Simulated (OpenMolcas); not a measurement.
# A workflow on CH5BClNO (SMILES NB(Cl)CO)

We compute the energy (HF/ANO-R0), then a single-point energy (CASSCF(2,2)/ANO-R1), then the energy along one coordinate (CASPT2(2,2)/ANO-R1), then an energy scan (SC-NEVPT2(2,2)/ANO-R1), then the energy along one coordinate (MC-PDFT[tPBE](2,2)/ANO-R1) of CH5BClNO. 

The results are computed with OpenMolcas 26.06.

## Step 1: The structure to begin with

CH5BClNO has 10 atoms, charge 0, and is taken as a singlet. As SMILES, `NB(Cl)CO`. The shape is that of a PBE0-D4/def2-TZVP optimisation. This is a higher conformer, about 10 kJ/mol above the lowest found by a separate search.

Bond lengths: N1–B2 1.386 Å, B2–Cl3 1.784 Å, B2–C4 1.577 Å, C4–O5 1.413 Å, N1–H6 1.005 Å, N1–H7 1.006 Å, C4–H8 1.096 Å, C4–H9 1.105 Å, O5–H10 0.962 Å. Some angles: N1–B2–Cl3 118.3°, N1–B2–C4 123.5°, Cl3–B2–C4 118.2°, B2–C4–O5 116.0°, B2–N1–H6 123.2°, B2–N1–H7 122.4°, B2–C4–H8 109.8°, B2–C4–H9 107.4°, O5–C4–H8 107.3°, O5–C4–H9 110.4°.

## Step 2: The energy at HF/ANO-R0 (sfX2C) (run 1)

Input file coord.xyz:

```xyz
10

N     -1.481300     0.770100     0.263800
B     -0.131200     0.458300     0.272600
Cl     0.978400     1.531400     1.166200
C      0.484800    -0.764800    -0.509200
O      1.724500    -1.243900    -0.030200
H     -1.860400     1.585400     0.713900
H     -2.164100     0.196600    -0.201200
H     -0.217400    -1.606600    -0.495200
H      0.570000    -0.469000    -1.570200
H      2.179800    -0.508700     0.392200
```

Input file step1.input:

```
* CH5BClNO Hartree-Fock
&gateway
coord = coord.xyz
basis = ANO-R0
group = NoSym
&seward
&scf
prorbitals = 0
&localisation
occupied
freeze
pipek-mezey
&localisation
fileorb = $Project.LocOrb
virtual
pipek-mezey
```

Run with:

```
$ export MOLCAS_MEM=1860
$ pymolcas step1.input > step1.log
```

Log:

```text
--- Start Module: gateway ---
[...]
--- Stop Module: gateway /rc=_RC_ALL_IS_WELL_ ---
[...]
      Basis functions           34
[...]
       Convergence after  12 Iterations
[...]
::    Total SCF energy                               -655.1755366591
[...]
      Total spin, S                                     0.0000000000
[...]
      Total electronic charge=   48.000000
      Total            charge=   -0.000000
[...]
      Dipole Moment (debye):
      Origin of the operator (angstrom)=    0.4722    0.4246    0.4269
                   X= -2.8771E+00               Y=  1.4046E+00               Z=  3.2304E-02           Total=  3.2018E+00
      Quadrupole Moment (debye*angstrom):
[...]
--- Start Module: localisation ---
[...]
--- Stop Module: localisation /rc=_RC_ALL_IS_WELL_ ---
--- Start Module: localisation ---
[...]
--- Stop Module: localisation /rc=_RC_ALL_IS_WELL_ ---
[...]
```

Wall time 2.4 s (1 thread of Intel Xeon 6975P-C (Granite Rapids), shared host); peak memory 0.38 GiB.

## Step 3: A single-point energy at CASSCF(2,2)/ANO-R1 (sfX2C, RICD fitting) (run 2)

coord.xyz is that of step 2.

Input file step2.input:

```
* CH5BClNO CASSCF
>>> EXPORT MOLCAS_PRINT=2

&GATEWAY
  Coord
  coord.xyz
  Basis
  ANO-R0
  Group
  NoSym

&SEWARD

&RASSCF
  FileOrb
  $CurrDir/step1.LocOrb
  Alter
  2
  1 20 24
  1 25 31
  Spin
  1
  Nactel
  2 0 0
  Inactive
  23
  Ras2
  2
  OrbListing
  Nothing
>>> COPY $Project.RunFile RUNFIL1
>>> COPY $Project.RasOrb INPORB

&GATEWAY
  Coord
  coord.xyz
  Basis
  ANO-R1
  Group
  NoSym
  RICD

&SEWARD
>>> COPY $Project.RunFile RUNFIL2

&EXPBAS

&RASSCF
  FileOrb
  $Project.ExpOrb
  Spin
  1
  Nactel
  2 0 0
  Inactive
  23
  Ras2
  2
  OrbListing
  Nothing
```

Run with:

```
$ export MOLCAS_MEM=1860
$ pymolcas step2.input > step2.log
```

Log:

```text
--- Start Module: gateway ---
[...]
--- Stop Module: gateway /rc=_RC_ALL_IS_WELL_ ---
[...]
      Basis functions           34
[...]
      Number of active orbitals                  2
[...]
      Spin quantum number                      0.0
[...]
      Active orbitals                            2
[...]
      Number of CSFs                             3
[...]
      Number of root(s) required                 1
[...]
      Convergence after 10 iterations
[...]
      printout of CI-coefficients larger than  0.05 for root  1
      energy=    -655.184568
      conf/sym  11     Coeff  Weight
             1  20   0.99645 0.99292
             3  02  -0.08414 0.00708
      Natural orbitals and occupation numbers for root  1
      sym 1:   1.985839   0.014161
      ************************************************************************************************************************
      *                                                    Final results                                                     *
[...]
::    RASSCF root number  1 Total energy:   -655.18456829
[...]
      Basis functions           99
[...]
--- Start Module: expbas ---
[...]
--- Stop Module: expbas /rc=_RC_ALL_IS_WELL_ ---
--- Start Module: rasscf ---
[...]
      Convergence after 22 iterations
[...]
      Natural orbitals and occupation numbers for root  1
      sym 1:   1.983382   0.016618
      ************************************************************************************************************************
      *                                                    Final results                                                     *
[...]
::    RASSCF root number  1 Total energy:   -655.97160501
[...]
      Total electronic charge=   48.000000
      Total            charge=   -0.000000
[...]
      Dipole Moment (debye):
      Origin of the operator (angstrom)=    0.4722    0.4246    0.4269
                   X= -3.0879E+00               Y=  1.1912E+00               Z= -5.3834E-01           Total=  3.3532E+00
      Quadrupole Moment (debye*angstrom):
[...]
--- Stop Module: rasscf /rc=_RC_ALL_IS_WELL_ ---
[...]
```

Wall time 9 s (1 thread of Intel Xeon 6975P-C (Granite Rapids), shared host); peak memory 0.38 GiB.

## Step 4: An energy scan at CASPT2(2,2)/ANO-R1 (sfX2C, RICD fitting, ipea shift 0.25 Eh, pt2 variant SS) (run 3)

Input file step3.input:

```
* CH5BClNO CASPT2
>>> COPY $CurrDir/step2.RasOrb $Project.RasOrb
>>> ForEach K in (1, 2, 3, 4, 5, 6, 7, 8, 9)
&GATEWAY
Coord=$CurrDir/point$K.xyz
Basis=ANO-R1
Group=NoSym
RICD
&SEWARD
&RASSCF
FileOrb=$Project.RasOrb
Spin=1
Nactel=2 0 0
Inactive=23
Ras2=2
OrbListing=Nothing
&CASPT2
Imaginary=0.2
Frozen=9
>>> EndDo
```

Run with:

```
$ export MOLCAS_MEM=1860
$ pymolcas step3.input > step3.log
```

Log:

```text
[...]
      Basis functions           99
[...]
      Number of active orbitals                  2
[...]
      Spin quantum number                      0.0
[...]
      Active orbitals                            2
[...]
      Number of CSFs                             3
[...]
      Number of root(s) required                 1
[...]
      Convergence after 14 iterations
[...]
      Natural orbitals and occupation numbers for root  1
      sym 1:   1.987401   0.012599
      ************************************************************************************************************************
      *                                                    Final results                                                     *
[...]
::    RASSCF root number  1 Total energy:   -655.94801875
[...]
::    CASPT2 Root  1     Total energy:   -656.67612009
[...]
      Convergence after 14 iterations
[...]
      Natural orbitals and occupation numbers for root  1
      sym 1:   1.983371   0.016629
      ************************************************************************************************************************
      *                                                    Final results                                                     *
[...]
      Convergence after 12 iterations
[...]
      Natural orbitals and occupation numbers for root  1
      sym 1:   1.837541   0.162459
      ************************************************************************************************************************
      *                                                    Final results                                                     *
[...]
      Convergence after 19 iterations
[...]
      Natural orbitals and occupation numbers for root  1
      sym 1:   1.578177   0.421823
      ************************************************************************************************************************
      *                                                    Final results                                                     *
[...]
      Convergence after 20 iterations
[...]
      Natural orbitals and occupation numbers for root  1
      sym 1:   1.230170   0.769830
      ************************************************************************************************************************
      *                                                    Final results                                                     *
[...]
::    RASSCF root number  1 Total energy:   -655.80766395
[...]
::    CASPT2 Root  1     Total energy:   -656.50594284
[...]
      Convergence after 21 iterations
[...]
::    RASSCF root number  1 Total energy:   -655.80532166
[...]
::    CASPT2 Root  1     Total energy:   -656.50192048
[...]
```

It took 60 s on 1 thread of Intel Xeon 6975P-C (Granite Rapids), shared host; peak memory 0.089 GiB.

The scan, from its lowest point:

| Cl3–B2 (Å) | energy (kJ/mol) |
| --- | --- |
| 1.605 | 50.5 |
| 1.784 | 0.0 |
| 1.962 | 23.6 |
| 2.230 | 108.6 |
| 2.586 | 232.4 |
| 3.032 | 356.4 |
| 3.567 | 450.7 |
| 4.281 | 497.3 |
| 5.351 | 507.9 |

## Step 5: The energy along one coordinate at SC-NEVPT2(2,2)/ANO-R1 (sfX2C, RICD fitting, pt2 variant SC-NEVPT2) (run 4)

Input file step4.inp:

```
* CH5BClNO NEVPT2
>>> COPY $CurrDir/step2.RasOrb $Project.RasOrb
>>> ForEach K in (1, 2, 3, 4, 5, 6, 7, 8, 9)

&GATEWAY
  Coord=$CurrDir/point$K.xyz
  Basis=ANO-R1
  Group=NoSym
  RICD

&SEWARD

&RASSCF
  FileOrb=$Project.RasOrb
  Spin=1
  Nactel=2 0 0
  Inactive=23
  Ras2=2
  OrbListing=Nothing

&CASPT2
  SC-NEVPT2
  Frozen=9
>>> EndDo
```

Run with:

```
$ export MOLCAS_MEM=1860
$ pymolcas step4.inp > step4.log
```

Log:

```text
[...]
      Basis functions           99
[...]
      Number of active orbitals                  2
[...]
      Spin quantum number                      0.0
[...]
      Active orbitals                            2
[...]
      Number of CSFs                             3
[...]
      Number of root(s) required                 1
[...]
      Convergence after 14 iterations
[...]
      printout of CI-coefficients larger than  0.05 for root  1
      energy=    -655.948019
      conf/sym  11     Coeff  Weight
             1  20   0.99685 0.99370
             3  02  -0.07937 0.00630
      Natural orbitals and occupation numbers for root  1
      sym 1:   1.987401   0.012599
      ************************************************************************************************************************
      *                                                    Final results                                                     *
[...]
::    RASSCF root number  1 Total energy:   -655.94801875
[...]
      E2 (Variational):          -0.7297706589
[...]
::    SC-NEVPT2 Root  1     Total energy:   -656.67774819
[...]
      Convergence after 14 iterations
[...]
      Natural orbitals and occupation numbers for root  1
      sym 1:   1.983371   0.016629
      ************************************************************************************************************************
      *                                                    Final results                                                     *
[...]
      Convergence after 12 iterations
[...]
      Natural orbitals and occupation numbers for root  1
      sym 1:   1.837541   0.162459
      ************************************************************************************************************************
      *                                                    Final results                                                     *
[...]
      Convergence after 19 iterations
[...]
      Natural orbitals and occupation numbers for root  1
      sym 1:   1.578177   0.421823
      ************************************************************************************************************************
      *                                                    Final results                                                     *
[...]
      Convergence after 20 iterations
[...]
::    RASSCF root number  1 Total energy:   -655.80766395
[...]
::    SC-NEVPT2 Root  1     Total energy:   -656.50281524
[...]
      Convergence after 21 iterations
[...]
::    RASSCF root number  1 Total energy:   -655.80532166
[...]
      E2 (Variational):          -0.6936285653
[...]
      Reference weight:           0.81470
[...]
::    SC-NEVPT2 Root  1     Total energy:   -656.49895023
[...]
```

It took 57 s on 1 thread of Intel Xeon 6975P-C (Granite Rapids), shared host; peak memory 0.087 GiB.

The scan, from its lowest point:

| Cl3–B2 (Å) | energy (kJ/mol) |
| --- | --- |
| 1.605 | 50.3 |
| 1.784 | 0.0 |
| 1.962 | 25.7 |
| 2.230 | 111.0 |
| 2.586 | 235.2 |
| 3.032 | 362.0 |
| 3.567 | 461.8 |
| 4.281 | 509.6 |
| 5.351 | 519.7 |

## Step 6: An energy scan at MC-PDFT[tPBE](2,2)/ANO-R1 (sfX2C, RICD fitting) (run 5)

Input file step5.input:

```
>>> COPY $CurrDir/step2.RasOrb $Project.RasOrb
>>> ForEach K in (1, 2, 3, 4, 5, 6, 7, 8, 9)

&GATEWAY
 Coord
 $CurrDir/point$K.xyz
 Basis
 ANO-R1
 Group
 NoSym
 RICD

&SEWARD

&RASSCF
 FileOrb
 $Project.RasOrb
 Spin
 1
 Nactel
 2 0 0
 Inactive
 23
 Ras2
 2
 OrbListing
 Nothing

&MCPDFT
 KSDFT
 T:PBE
>>> EndDo
```

Run with:

```
$ export MOLCAS_MEM=1860
$ pymolcas step5.input > step5.log
```

Log:

```text
--- Start Module: gateway ---
[...]
      Basis functions           99
[...]
      Number of active orbitals                  2
[...]
      Spin quantum number                      0.0
[...]
      Active orbitals                            2
[...]
      Number of CSFs                             3
[...]
      Number of root(s) required                 1
[...]
      Convergence after 14 iterations
[...]
      printout of CI-coefficients larger than  0.05 for root  1
      energy=    -655.948019
      conf/sym  11     Coeff  Weight
             1  20   0.99685 0.99370
             3  02  -0.07937 0.00630
      Natural orbitals and occupation numbers for root  1
      sym 1:   1.987401   0.012599
      ************************************************************************************************************************
      *                                                    Final results                                                     *
[...]
::    RASSCF root number  1 Total energy:   -655.94801875
[...]
::    MCPDFT root number  1 Total energy:   -657.34344452
[...]
      Convergence after 14 iterations
[...]
      Natural orbitals and occupation numbers for root  1
      sym 1:   1.983371   0.016629
      ************************************************************************************************************************
      *                                                    Final results                                                     *
[...]
      Convergence after 12 iterations
[...]
      Natural orbitals and occupation numbers for root  1
      sym 1:   1.837541   0.162459
      ************************************************************************************************************************
      *                                                    Final results                                                     *
[...]
      Convergence after 19 iterations
[...]
      Natural orbitals and occupation numbers for root  1
      sym 1:   1.578177   0.421823
      ************************************************************************************************************************
      *                                                    Final results                                                     *
[...]
      Convergence after 20 iterations
[...]
::    RASSCF root number  1 Total energy:   -655.80766395
[...]
::    MCPDFT root number  1 Total energy:   -657.16775314
[...]
      Convergence after 21 iterations
[...]
::    RASSCF root number  1 Total energy:   -655.80532166
[...]
      Total electronic charge=   48.000000
      Total            charge=   -0.000000
[...]
::    MCPDFT root number  1 Total energy:   -657.16227983
[...]
```

It took 63 s on 1 thread of Intel Xeon 6975P-C (Granite Rapids), shared host; peak memory 0.087 GiB.

The scan, from its lowest point:

| Cl3–B2 (Å) | energy (kJ/mol) |
| --- | --- |
| 1.605 | 51.9 |
| 1.784 | 0.0 |
| 1.962 | 18.4 |
| 2.230 | 93.7 |
| 2.586 | 206.0 |
| 3.032 | 324.7 |
| 3.567 | 440.7 |
| 4.281 | 513.2 |
| 5.351 | 527.5 |

## Step 7: Results

| quantity | value |
| --- | --- |
| run 1, HF/ANO-R0: total energy | -655.17554 Eh |
| run 1, HF/ANO-R0: dipole moment | 3.20 D |
| run 1, HF/ANO-R0: HOMO energy | -10.82 eV |
| run 1, HF/ANO-R0: LUMO energy | 4.59 eV |
| run 1, HF/ANO-R0: HOMO–LUMO gap | 15.41 eV |
| run 2, CASSCF(2,2)/ANO-R1: total energy | -655.97161 Eh |
| run 2, CASSCF(2,2)/ANO-R1: dipole moment (CASSCF density) | 3.35 D |
| run 3, CASPT2(2,2)/ANO-R1: lowest energy of the scan | -656.69536 Eh |
| run 4, SC-NEVPT2(2,2)/ANO-R1: lowest energy of the scan | -656.69691 Eh |
| run 5, MC-PDFT[tPBE](2,2)/ANO-R1: lowest energy of the scan | -657.36321 Eh |

**Reading.** Mulliken charges (run 2, CASSCF(2,2)/ANO-R1) run from -0.42 on O5 to +0.26 on B2.
